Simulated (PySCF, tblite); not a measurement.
# C₄H₄OSe₂: geometry, infrared bands and NMR shifts

Wanted: the infrared bands and NMR shifts of C₄H₄OSe₂ (`c1c[se]cc[se]o1`), by calculation.

The runs use tblite 0.8.0 and PySCF 2.14.0, with density-fitted response routines of our own; the level of theory stands in each step. All values are computed, except where a source is named. Atoms are numbered from 0 throughout.

### 1 The molecule as given

11 atoms, charge 0, multiplicity 1; geometry from: force field or distance geometry start.

Bonds of the start (Å): C0–C1 1.36, C1–Se2 1.92, Se2–C3 1.99, C3–C4 1.38, C4–Se5 1.90, Se5–O6 1.82, O6–C0 1.31, C0–H7 1.09, C1–H8 1.10, C3–H9 1.07, C4–H10 1.08.

### 2 Optimising the geometry with GFN2-xTB

What the job is given:

```
{"job": {"kind": "relax", "xc": "GFN2-xTB", "basis": "xTB"}, "charge": 0, "multiplicity": 1}
C      1.895000     0.422600    -0.121100
C      1.568700    -0.874100     0.122800
Se    -0.116400    -1.766800    -0.135500
C     -1.801900    -0.707900    -0.093500
C     -1.949100     0.652600     0.062200
Se    -0.508800     1.877000     0.232800
O      1.266300     1.565100     0.005600
H      2.901500     0.548100    -0.522900
H      2.378700    -1.489300     0.533300
H     -2.688300    -1.301400    -0.172300
H     -2.940400     1.076700     0.062800
```

Run with:

```
OMP_NUM_THREADS=1 python probes_run.py task.json out
```

This one command runs all jobs of the session in turn.

**Question.** This job is followed by: GFN2-xTB harmonic vibrations, gas phase; GIAO PBE0/pcSseg-1 NMR shielding, non-relativistic, gas phase. Predict these results of the whole session: strongest single infrared mode (GFN2-xTB); zero-point energy (GFN2-xTB); 13C shifts against TMS (PBE0/pcSseg-1); 1H shifts against TMS (PBE0/pcSseg-1); 77Se shifts against Me2Se (PBE0/pcSseg-1); 17O shifts against H2O (PBE0/pcSseg-1).

**Answer**, as computed:

| quantity | value |
| --- | --- |
| strongest single infrared mode (GFN2-xTB) | 442 cm⁻¹, 39 km/mol |
| zero-point energy (GFN2-xTB) | 41.1 kcal/mol |
| 13C shifts against TMS (PBE0/pcSseg-1) | 171.3, 151.0, 141.2, 118.1 ppm |
| 1H shifts against TMS (PBE0/pcSseg-1) | 8.39, 8.15, 7.43, 5.64 ppm |
| 77Se shifts against Me2Se (PBE0/pcSseg-1) | 1966, 430 ppm |
| 17O shifts against H2O (PBE0/pcSseg-1) | 165.5 ppm |

In words: Over 40 steps the energy fell by 1.234 eV; of the close pairs, Se2–C3 changed most, 1.991 to 1.881 Å. No mode is imaginary among the 27: a minimum at this level. The strongest single mode, at 442 cm⁻¹, is spread over several atoms, O6, H7, C0, C1 among them. Unscaled tight-binding wavenumbers are off by several per cent, some by more. Its intensities can rank the bands wrongly. At PBE0/pcSseg-1: The largest span, 4723 ppm, is at Se5, where the paramagnetic term is -3203 ppm. Spin-orbit coupling is left out, which matters for shieldings and couplings at and beside the heavy atoms.

Wall times with 11 atoms in the input: PBE0/pcSseg-1 NMR shielding in PySCF, 35 s, on one thread of Arm Neoverse V1. The hosts were shared with other jobs.
